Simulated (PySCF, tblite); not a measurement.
# C₄H₄B₂ClF: geometry, infrared bands and NMR shifts

What infrared bands and NMR shifts should C₄H₄B₂ClF (`FC1=CB(Cl)C=CB1`) show?

Programs: tblite 0.8.0 and PySCF 2.14.0, with density-fitted response routines of our own. Each step states its level of theory. These are calculated values for one molecule in the gas phase, unless marked as measured. Atoms count from 0, in the outputs and in this text.

### 1 Starting geometry

12 atoms, charge 0, multiplicity 1; geometry from: force field or distance geometry start.

Bonds of the start (Å): F0–C1 1.35, C1–C2 1.36, C2–B3 1.58, B3–Cl4 1.85, B3–C5 1.57, C5–C6 1.34, C6–B7 1.57, B7–C1 1.58, C2–H8 1.08, C5–H9 1.09, C6–H10 1.08, B7–H11 1.19.

### 2 Relaxing the molecule with GFN2-xTB

Job settings and geometry (Å):

```
{"job": {"kind": "relax", "xc": "GFN2-xTB", "basis": "xTB"}, "charge": 0, "multiplicity": 1}
F     -2.356400    -1.631700    -0.026100
C     -1.241200    -0.868500    -0.024100
C     -0.022100    -1.475600    -0.018700
B      1.301800    -0.619300    -0.018400
Cl     2.951300    -1.450300    -0.013100
C      1.168900     0.946000     0.009200
C     -0.029700     1.548700     0.015800
B     -1.358900     0.706200     0.011600
H      0.037900    -2.558500    -0.035900
H      2.071400     1.549200     0.024900
H     -0.096300     2.626900     0.032800
H     -2.425500     1.226100     0.015900
```

Command:

```bash
> OMP_NUM_THREADS=1 python probes_run.py task.json out
```

This one command runs all jobs of the session in turn.

Log:

```text
step      E/eV     max force
  0    -607.04712    1.954
  1    -607.13198    1.615
  2    -607.22642    0.685
  3    -607.24604    0.572
  4    -607.26364    0.196
  5    -607.26526    0.113
  6    -607.26620    0.087
  7    -607.26651    0.073
  8    -607.26704    0.077
  9    -607.26737    0.052
 10    -607.26752    0.024
 11    -607.26757    0.016
 12    -607.26760    0.015
 13    -607.26763    0.018
 14    -607.26767    0.017
 15    -607.26770    0.013
 16    -607.26771    0.007
```

Relaxation path:

| step | energy from step 0 (eV) | largest force (eV/Å) |
| --- | --- | --- |
| 0 | 0.0000 | 1.9540 |
| 1 | -0.0849 | 1.6146 |
| 2 | -0.1793 | 0.6851 |
| 3 | -0.1989 | 0.5724 |
| 4 | -0.2165 | 0.1964 |
| 5 | -0.2181 | 0.1133 |
| 6 | -0.2191 | 0.0866 |
| 7 | -0.2194 | 0.0730 |
| 8 | -0.2199 | 0.0767 |
| 9 | -0.2203 | 0.0516 |
| 10 | -0.2204 | 0.0238 |
| 11 | -0.2205 | 0.0158 |
| 12 | -0.2205 | 0.0151 |
| 13 | -0.2205 | 0.0179 |
| 14 | -0.2206 | 0.0171 |
| 15 | -0.2206 | 0.0131 |
| 16 | -0.2206 | 0.0071 |

Distances of close pairs at the start and the end, largest changes first:

| bond | before (Å) | after (Å) | change (Å) |
| --- | --- | --- | --- |
| B3–Cl4 | 1.847 | 1.704 | -0.143 |
| C2–B3 | 1.577 | 1.550 | -0.026 |
| C6–B7 | 1.574 | 1.551 | -0.023 |
| C1–B7 | 1.579 | 1.559 | -0.021 |
| B7–H11 | 1.187 | 1.168 | -0.019 |
| C1–C2 | 1.362 | 1.344 | -0.018 |
| B3–C5 | 1.571 | 1.563 | -0.008 |
| F0–C1 | 1.351 | 1.359 | +0.008 |

The final coordinates are the input of the step that follows.

### 3 Vibrational analysis with GFN2-xTB

Job settings and geometry (Å):

```
{"job": {"kind": "ir", "xc": "GFN2-xTB", "basis": "xTB"}, "charge": 0, "multiplicity": 1}
F     -2.313679    -1.611317    -0.028080
C     -1.188611    -0.848549    -0.015848
C     -0.001697    -1.479424    -0.023556
B      1.293879    -0.628287    -0.009208
Cl     2.823597    -1.379157    -0.015646
C      1.171938     0.929651     0.010976
C     -0.035583     1.526753     0.017799
B     -1.348642     0.701640     0.006114
H      0.014401    -2.562897    -0.037241
H      2.066293     1.544668     0.020746
H     -0.074027     2.611046     0.032072
H     -2.406671     1.195188     0.015847
```

Log:

```text
mode    cm-1     km/mol
  1      62.4      0.13
  2      85.2      1.03
  3     200.9      3.94
  4     214.6      0.76
  5     332.4      0.21
  6     340.8      6.37
  7     368.4      1.04
  8     420.8      7.29
  9     464.3      3.05
 10     554.6      2.01
 11     662.4      0.03
 12     771.4     89.47
 13     782.2     44.72
 14     835.8     16.00
 15     883.2     82.51
 16     895.8     10.28
 17     936.8    226.41
 18     987.1      0.05
 19    1070.0    205.44
 20    1117.9      7.39
 21    1146.8     10.58
 22    1228.3     37.85
 23    1278.2     76.47
 24    1343.5     34.69
 25    1570.0    150.93
 26    1603.1     26.02
 27    2679.3    122.27
 28    3016.5     36.13
 29    3033.0     57.01
 30    3052.8     18.47
```

Which atoms move in the most intense modes:

| cm⁻¹ | km/mol | atoms |
| --- | --- | --- |
| 771 | 89.5 | B7 20 %, H9 20 %, H11 18 %, H10 13 % |
| 883 | 82.5 | H8 69 %, C2 19 % |
| 937 | 226.4 | B3 60 %, H8 12 % |
| 1070 | 205.4 | C1 28 %, B7 15 %, F0 14 %, B3 14 % |
| 1278 | 76.5 | H8 38 %, C1 31 %, B7 15 % |
| 1570 | 150.9 | C1 26 %, C6 25 %, C2 24 %, C5 24 % |
| 2679 | 122.3 | H11 92 % |
| 3033 | 57.0 | H10 53 %, H9 39 % |

### 4 Nuclear shieldings: PBE0/pcSseg-1

Settings changed since step 3:

```diff
@@ -1,2 +1,2 @@
-{"job": {"kind": "ir", "xc": "GFN2-xTB", "basis": "xTB"}, "charge": 0, "multiplicity": 1}
+{"job": {"kind": "nmr", "xc": "PBE0", "basis": "pcSseg-1"}, "charge": 0, "multiplicity": 1}
 F     -2.313679    -1.611317    -0.028080
```

With the program's defaults for keys left out, this is: GIAO PBE0/pcSseg-1 NMR shielding, non-relativistic, gas phase.

Log:

```text
coarse grid: 11712 points
cycle   1  E = -763.9287373002  dE =  1.136e+00  |g| = 4.963e-01  |ddm| = 3.313e+00
cycle   2  E = -763.9050954948  dE =  2.364e-02  |g| = 6.390e-01  |ddm| = 7.282e-01
cycle   3  E = -763.9781848308  dE = -7.309e-02  |g| = 8.473e-02  |ddm| = 4.045e-01
cycle   4  E = -763.9796303807  dE = -1.446e-03  |g| = 3.879e-02  |ddm| = 1.008e-01
cycle   5  E = -763.9799701416  dE = -3.398e-04  |g| = 1.737e-02  |ddm| = 4.215e-02
cycle   6  E = -763.9800408513  dE = -7.071e-05  |g| = 3.910e-03  |ddm| = 1.607e-02
cycle   7  E = -763.9800446899  dE = -3.839e-06  |g| = 1.041e-03  |ddm| = 3.851e-03
final grid: 112088 points
cycle   8  E = -764.0285551716  dE = -3.708e-05  |g| = 7.903e-03  |ddm| = 2.917e-02
cycle   9  E = -764.0285453504  dE =  9.821e-06  |g| = 1.064e-02  |ddm| = 1.496e-02
cycle  10  E = -764.0285697655  dE = -2.442e-05  |g| = 1.634e-03  |ddm| = 8.616e-03
cycle  11  E = -764.0285701905  dE = -4.250e-07  |g| = 4.953e-04  |ddm| = 1.446e-03
cycle  12  E = -764.0285702465  dE = -5.593e-08  |g| = 1.765e-04  |ddm| = 5.255e-04
cycle  13  E = -764.0285702542  dE = -7.770e-09  |g| = 3.891e-05  |ddm| = 1.553e-04
cycle  14  E = -764.0285702546  dE = -3.492e-10  |g| = 1.069e-05  |ddm| = 4.113e-05
converged SCF energy = -764.0285702546

GIAO shielding tensors (ppm)
atom      isotropic    diamagn.    paramagn.     s11        s22        s33       span
  0 F      224.261     474.283    -250.022    104.897    215.579    352.307    247.410
  1 C      -12.180     254.318    -266.498   -129.906     28.424     64.942    194.848
  2 C       52.776     258.497    -205.721    -51.137     60.875    148.589    199.726
  3 B       43.951     189.535    -145.585      6.591     23.093    102.169     95.578
  4 Cl     656.692    1147.666    -490.974    399.580    561.238   1009.258    609.678
  5 C       21.527     257.436    -235.908   -104.877     10.616    158.843    263.719
  6 C       27.260     256.337    -229.077    -99.414      8.081    173.113    272.527
  7 B       41.149     192.232    -151.083    -12.920     15.859    120.508    133.428
  8 H       25.388      30.112      -4.725     21.842     24.522     29.798      7.956
  9 H       24.535      30.462      -5.927     19.896     24.649     29.059      9.164
 10 H       24.094      30.197      -6.103     20.249     24.494     27.538      7.289
 11 H       25.386      29.149      -3.763     21.754     26.988     27.416      5.662
```

Run time: 71 s. Hardware: 1 thread of Intel Xeon at 2.50GHz, shared host; peak memory 0.73 GiB.

The references, computed at this level on geometries of the same kind, shield at (ppm): ¹H TMS 31.72, ¹³C TMS 186.9, ¹⁹F CFCl3 170.9, ¹¹B BF3·OEt2 100.1, ³⁵Cl HCl 950. Their shielding less the atom's gives the shift. The references are single molecules in the gas phase, so shifts against H2O, NH3, PH3, H3PO4 or CFCl3 are not on the usual liquid scales and can be off by tens of ppm.

| atoms | environment | σ (ppm) | δ (ppm) | δ scaled to CDCl3 |
| --- | --- | --- | --- | --- |
| C1 | fully substituted alkene carbon | -12.2 | 199.1 | 192.4 |
| C5 | alkene CH | 21.5 | 165.4 | 159.5 |
| C6 | alkene CH | 27.3 | 159.7 | 153.9 |
| C2 | alkene CH | 52.8 | 134.1 | 129.0 |
| H10 | hydrogen on an alkene CH | 24.09 | 7.62 | 7.29 |
| H9 | hydrogen on an alkene CH | 24.53 | 7.18 | 6.88 |
| H11 | hydrogen on a boron bonded to 2 C, in a 6-membered ring | 25.39 | 6.33 | – |
| H8 | hydrogen on an alkene CH | 25.39 | 6.33 | 6.07 |
| F0 | vinylic fluorine | 224.3 | -53.3 | – |
| B7 | boron bonded to 2 C, H, in a 6-membered ring | 41.1 | 58.9 | – |
| B3 | boron bonded to 2 C, Cl, in a 6-membered ring | 44.0 | 56.1 | – |
| Cl4 | chlorine bonded to B | 657 | 293 | – |

The scaled column applies a straight-line fit of computed shieldings to shifts measured in CDCl3, with any fitted terms for Cl, Br or S neighbours, and one for carbons that bear F (root-mean-square error 0.16 ppm for H, 1.9 ppm for C).

The run also stored atomic charges by several schemes (e):

| atoms | Mulliken | IAO | Hirshfeld | ESP fit |
| --- | --- | --- | --- | --- |
| F0 | -0.28 | -0.26 | -0.09 | -0.21 |
| C1 | 0.10 | 0.22 | 0.04 | 0.21 |
| C2 | -0.33 | -0.30 | -0.14 | -0.34 |
| B3 | 0.56 | 0.18 | 0.16 | 0.25 |
| Cl4 | -0.18 | -0.01 | -0.04 | -0.11 |
| C5 | -0.28 | -0.21 | -0.09 | -0.12 |
| C6 | -0.33 | -0.23 | -0.09 | -0.30 |
| B7 | 0.36 | 0.13 | 0.16 | 0.33 |

Mayer bond orders: F0–C1 0.89, C1–C2 1.75, C2–B3 1.00, B3–Cl4 1.14, B3–C5 0.97, C5–C6 1.84, C6–B7 0.99, B7–C1 0.98.

Ring of atoms C1, C2, B3, C5, C6, B7: NICS(0) 9.2, NICS(1) 3.2, NICS(1)zz 15.3 ppm (means of both faces).

The fields below are evaluated on a grid from the run's orbitals.

Frontier orbitals at PBE0/pcSseg-1, with the share of their density that lies nearest to each atom:

| orbital | energy (eV) | lies on |
| --- | --- | --- |
| HOMO | -7.84 | C2 30 %; C1 21 %; C5, C6 about 14 % each |
| LUMO | -3.85 | B7 27 %; B3 19 %; C5 12 % |

ELF in a plane through or near 12 of the atoms.

Ten even steps from ' ' (0.00) to '@' (1.00):
```
                                                        
                                                        
                                                        
                    ::%%@@@@++                          
                    **@@@@@@@@==    ..**++::            
            ..      --@@@@@@##--  ==@@@@@@@@++          
          ==%%@@++....**%%******==%%@@@@@@@@@@--        
        ==@@@@@@@@##**%%::####@@::--@@@@@@@@%%--        
        ::%%@@@@@@==%%--##++####----::##**--            
            ..--++##**##--  ..--@@@@%%--                
                --%%@@%%==..  ::**==**----++==::        
      ==**##**++++::--++**%%++##++++--##**%%##++..      
    ..++%%@@##--**%%==--@@####::%%==--##++####--        
    ..++%%%%::%%--##++::++**%%%%##..  ++####--..        
      --##%%++--**%%++  ::##@@@@@@==  ..----..          
      ..--++%%%%%%##==  ..%%@@@@@@##                    
          ..--++++==..    ::##%%**..                    
                                                        
                                                        
                                                        
```
The map spans 10.4 Å across and 10.3 Å up, centred on the molecule. Atoms in the plane (x, y in Å): F0 (2.6, -1.1), C1 (1.3, -0.6), C2 (0.3, -1.4), B3 (-1.1, -0.9), Cl4 (-2.5, -1.9), C5 (-1.3, 0.7), C6 (-0.3, 1.5), B7 (1.2, 1.0), H8 (0.5, -2.5), H9 (-2.3, 1.1), H10 (-0.4, 2.6), H11 (2.1, 1.6).

On the surface of density 0.002 e/bohr³ the electrostatic potential runs from -0.78 V near F0 to 1.34 V near B7.

### 5 Summary of results

| quantity | value |
| --- | --- |
| strongest single infrared mode (GFN2-xTB) | 937 cm⁻¹, 226 km/mol |
| zero-point energy (GFN2-xTB) | 45.7 kcal/mol |
| ¹³C shifts against TMS (PBE0/pcSseg-1) | 199.1, 165.4, 159.7, 134.1 ppm |
| ¹H shifts against TMS (PBE0/pcSseg-1) | 7.62, 7.18, 6.33, 6.33 ppm |
| ¹⁹F shifts against CFCl3 (PBE0/pcSseg-1) | -53.3 ppm |
| ¹¹B shifts against BF3·OEt2 (PBE0/pcSseg-1) | 58.9, 56.1 ppm |
| ³⁵Cl shifts against HCl (PBE0/pcSseg-1) | 293 ppm |
| surface potential, least and greatest | -0.78 V and 1.34 V |

**Reading.** Relaxing lowered the energy by 0.221 eV in 16 steps; the close pair that moved most is B3–Cl4, from 1.847 to 1.704 Å. No mode is imaginary among the 30: a minimum at this level. The strongest single mode, at 937 cm⁻¹, moves mainly B3. GFN2-xTB is a fitted tight-binding method: band positions and strengths are rough. Its intensities can rank the bands wrongly. At PBE0/pcSseg-1: Shielding is most anisotropic at Cl4 (span 610 ppm, paramagnetic term -491 ppm). NICS(1)zz of 15 ppm above the planar ring from C1 marks a paratropic (antiaromatic) ring current. At PBE0/pcSseg-1, counted by nearest atom on the grid, the HOMO lies on C2 30 %; C1 21 %, the LUMO on B7 27 %; B3 19 %.
